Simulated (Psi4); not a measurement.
# C2F3Si (SMILES [C]#C[Si](F)(F)F): UTPSSh/cc-pVDZ

Aim: the vertical doublet–quartet gap of C2F3Si at UTPSSh/cc-pVDZ, from 2 runs. 

Program for the calculation: Psi4 1.11.

1 further run of the same task is left out (set aside as unsound or not needed).

### 1 The molecule

C2F3Si: 6 atoms, total charge 0, spin state doublet. As SMILES, `[C]#C[Si](F)(F)F`. The shape is that of a PBE0-D4/def2-TZVP optimisation.

Bond lengths: C1–C2 1.209 Å, C2–Si3 1.796 Å, Si3–F4 1.568 Å, Si3–F5 1.568 Å, Si3–F6 1.568 Å. Angles: C1–C2–Si3 180.0°, C2–Si3–F4 110.5°, C2–Si3–F5 110.4°, C2–Si3–F6 110.5°, F4–Si3–F5 108.5°, F4–Si3–F6 108.5°, F5–Si3–F6 108.5°.

### 2 A single-point energy at UTPSSh/cc-pVDZ

The input, calc.in:

```
memory 2200 MB

molecule m {
  0 2
  C     -0.330200    -2.361200     0.703200
  C     -0.165800    -1.214800     0.356500
  Si     0.078600     0.488400    -0.158600
  F     -1.011900     0.906200    -1.204900
  F      1.491100     0.664500    -0.816000
  F     -0.019800     1.452900     1.073600
  symmetry c1
}

set reference uks
set puream true
set e_convergence 1e-09
set d_convergence 1e-08
set scf_type pk
set dft_radial_points 99
set dft_spherical_points 590
set maxiter 100

E, wfn = energy("tpssh/cc-pVDZ", return_wfn=True)
oeprop(wfn, "LOWDIN_CHARGES", "MAYER_INDICES", "DIPOLE")
```

Run with:

```console
psi4 -i calc.in -o calc.out -n 1
```

calc.out:

```text
[...]
  Running in c1 symmetry.
[...]
  Nuclear repulsion =  286.699050461002571
[...]
  Multiplicity = 2
[...]
  Nalpha       = 27
  Nbeta        = 26
[...]
    Number of basis functions: 88
[...]
   @UKS iter   1:  -664.99130618969275   -3.60729e-01   8.67015e-03 DIIS/ADIIS
[...]
   @UKS iter  17:  -665.24546763942135   -1.47793e-12   2.38285e-09 DIIS
[...]
   @S^2 Observed:                7.864290502E-01
[...]
    Orbital Energies [Eh]
    ---------------------
    Alpha Occupied:
       1A    -66.153807     2A    -24.643679     3A    -24.643668
       4A    -24.643657     5A    -10.223593     6A    -10.159883
       7A     -5.362208     8A     -3.711629     9A     -3.711629
      10A     -3.708794    11A     -1.225299    12A     -1.196396
      13A     -1.196372    14A     -0.782820    15A     -0.602823
      16A     -0.522771    17A     -0.505074    18A     -0.505064
      19A     -0.448510    20A     -0.448507    21A     -0.442394
      22A     -0.425752    23A     -0.425735    24A     -0.407406
      25A     -0.394942    26A     -0.327467    27A     -0.327466
    Alpha Virtual:
[...]
  @UKS Final Energy:  -665.24546763942135
   => Energetics <=
    Nuclear Repulsion Energy =            286.6990504610025710
    One-Electron Energy =               -1491.0347200633332250
    Two-Electron Energy =                 596.2754580181286883
    DFT Exchange-Correlation Energy =     -57.1852560552194191
    Empirical Dispersion Energy =           0.0000000000000000
    VV10 Nonlocal Energy =                  0.0000000000000000
    Total Energy =                       -665.2454676394213493
[...]
 Multipole Moments:
 ------------------------------------------------------------------------------------
     Multipole            Electronic (a.u.)      Nuclear  (a.u.)        Total (a.u.)
 ------------------------------------------------------------------------------------
 L = 1.  Multiply by 2.5417464519 to convert [e a0] to [Debye]
 Dipole X            :          0.2359927           -0.3034592           -0.0674664
 Dipole Y            :          1.6445261           -2.1150673           -0.4705412
 Dipole Z            :         -0.4972611            0.6397464            0.1424853
 Magnitude           :                                                    0.4962487
[...]
```

Wall time 44 s (1 thread of Intel Xeon 6975P-C (Granite Rapids), shared host); peak memory 1.3 GiB.

### 3 The quartet: energy and forces at UTPSSh/cc-pVDZ

The input, job.dat:

```
memory 2200 mb

molecule m {
  0 4
  C     -0.330200    -2.361200     0.703200
  C     -0.165800    -1.214800     0.356500
  Si     0.078600     0.488400    -0.158600
  F     -1.011900     0.906200    -1.204900
  F      1.491100     0.664500    -0.816000
  F     -0.019800     1.452900     1.073600
  units angstrom
  symmetry c1
  no_reorient
  no_com
}

set basis cc-pVDZ
set reference uks
set puream true
set e_convergence 1e-09
set d_convergence 1e-08
set scf_type pk
set dft_radial_points 99
set dft_spherical_points 590
set maxiter 100

e, wfn = gradient('tpssh', return_wfn=True)
print_variables()
```

Run with:

```console
psi4 -i job.dat -o job.out -n 1
```

job.out, shortened:

```text
[...]
  Running in c1 symmetry.
[...]
  Nuclear repulsion =  286.699050461002571
[...]
  Multiplicity = 4
[...]
  Nalpha       = 28
  Nbeta        = 25
[...]
    Number of basis functions: 88
[...]
   @UKS iter   1:  -664.85737557843265   -2.26798e-01   7.58940e-03 ADIIS/DIIS
[...]
   @UKS iter  50:  -665.06787132238105   -1.47793e-12   5.43693e-10 DIIS
[...]
   @S^2 Observed:                3.766152344E+00
[...]
  @UKS Final Energy:  -665.06787132238105
   => Energetics <=
    Nuclear Repulsion Energy =            286.6990504610025710
    One-Electron Energy =               -1491.0085714727129016
    Two-Electron Energy =                 596.4928115768697126
    DFT Exchange-Correlation Energy =     -57.2511618875403769
    Empirical Dispersion Energy =           0.0000000000000000
    VV10 Nonlocal Energy =                  0.0000000000000000
    Total Energy =                       -665.0678713223810519
[...]
 Multipole Moments:
 ------------------------------------------------------------------------------------
     Multipole            Electronic (a.u.)      Nuclear  (a.u.)        Total (a.u.)
 ------------------------------------------------------------------------------------
 L = 1.  Multiply by 2.5417464519 to convert [e a0] to [Debye]
 Dipole X            :         -4.3690345            4.2688913           -0.1001432
 Dipole Y            :        -24.5158319           23.7992108           -0.7166210
 Dipole Z            :          8.4880531           -8.2919293            0.1961238
 Magnitude           :                                                    0.7496926
[...]
  -Total Gradient:
     Atom            X                  Y                   Z
    ------   -----------------  -----------------  -----------------
       1        0.034624988890     0.242188304566    -0.072433113963
       2       -0.034270058087    -0.242151075798     0.069734834584
       3        0.008505604101     0.055206606435    -0.021027556447
       4        0.031576454008    -0.016669266229     0.036193918995
       5       -0.043469197393    -0.009259163062     0.024553999030
       6        0.003019055032    -0.029357429580    -0.037060026440
[...]
```

Wall time 2.1 min (1 thread of Intel Xeon 6975P-C (Granite Rapids), shared host); peak memory 1.3 GiB.

### 4 Summary of results

At UTPSSh/cc-pVDZ:

| quantity | value |
| --- | --- |
| doublet: total energy | -665.24547 Eh |
| doublet: dipole moment | 1.26 D |
| doublet: HOMO energy (highest over α and β) | -8.53 eV |
| doublet: LUMO energy (lowest over α and β) | -6.09 eV |
| doublet: ⟨S²⟩ | 0.786 |
| quartet: total energy | -665.06787 Eh |
| quartet: dipole moment | 1.91 D |
| quartet: HOMO energy (highest over α and β) | -3.81 eV |
| quartet: ⟨S²⟩ | 3.766 |
| quartet: largest force on an atom | 13.120 eV/Å |
| vertical energy of the quartet above the doublet | 4.833 eV |

In words: At this shape the quartet lies 4.83 eV (466 kJ/mol) above the doublet.
